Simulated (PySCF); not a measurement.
# SiPH5O2 (SMILES O[SiH2]OP), step by step, part 2 of 2

PySCF 2.14.0.

### Step 5. What came out

What follows sums up all 2 parts.

```
                                                                quantity          value
                              run 1, KT3/STO-6G: total energy at the end  -788.40194 Eh
                                        run 1, KT3/STO-6G: dipole moment         1.51 D
                                          run 1, KT3/STO-6G: HOMO energy       -3.00 eV
                                          run 1, KT3/STO-6G: LUMO energy        3.38 eV
                                        run 1, KT3/STO-6G: HOMO–LUMO gap        6.37 eV
                                run 3, DF-CCSD(T)/pcSseg-1: total energy  -782.98386 Eh
        run 3, DF-CCSD(T)/pcSseg-1: dipole moment (Hartree–Fock density)         2.89 D
         run 3, DF-CCSD(T)/pcSseg-1: HOMO energy (Hartree–Fock orbitals)      -10.96 eV
         run 3, DF-CCSD(T)/pcSseg-1: LUMO energy (Hartree–Fock orbitals)        2.80 eV
       run 3, DF-CCSD(T)/pcSseg-1: HOMO–LUMO gap (Hartree–Fock orbitals)       13.76 eV
run 3, DF-CCSD(T)/pcSseg-1: correlation energy (12 core orbitals frozen)     -672.1 mEh
                              run 3, DF-CCSD(T)/pcSseg-1: (T) correction     -18.76 mEh
                               run 3, DF-CCSD(T)/pcSseg-1: T1 diagnostic          0.013
               run 4, EOM-CCSD/STO-6G: ground-state or mean-field energy  -779.67984 Eh
            run 4, EOM-CCSD/STO-6G: dipole moment (Hartree–Fock density)         1.91 D
             run 4, EOM-CCSD/STO-6G: HOMO energy (Hartree–Fock orbitals)       -7.76 eV
             run 4, EOM-CCSD/STO-6G: LUMO energy (Hartree–Fock orbitals)       10.22 eV
           run 4, EOM-CCSD/STO-6G: HOMO–LUMO gap (Hartree–Fock orbitals)       17.98 eV
    run 4, EOM-CCSD/STO-6G: correlation energy (12 core orbitals frozen)     -204.8 mEh
                                   run 4, EOM-CCSD/STO-6G: T1 diagnostic          0.012
         run 4, EOM-CCSD/STO-6G: lowest attachment energy, E(N+1) − E(N)        9.62 eV
```

What this shows: The optimisation (run 1, KT3/STO-6G) took 33 steps and changed the energy by -1.572 eV. The triples (run 3, DF-CCSD(T)/pcSseg-1) make up 2.8 % of the correlation energy. A positive attachment energy means an unbound electron; such a root is set by the basis. Mulliken charges (run 4, EOM-CCSD/STO-6G) of the mean-field density run from -0.51 on O3 to +0.97 on Si2.

Run times: 3 timed runs behind this (inputs of 9 atoms) took 5.4 s to 6 min of wall time each, on one thread of Intel Xeon at 2.5 GHz (Skylake/Cascade Lake). The hosts were shared with other jobs, which can slow a run.
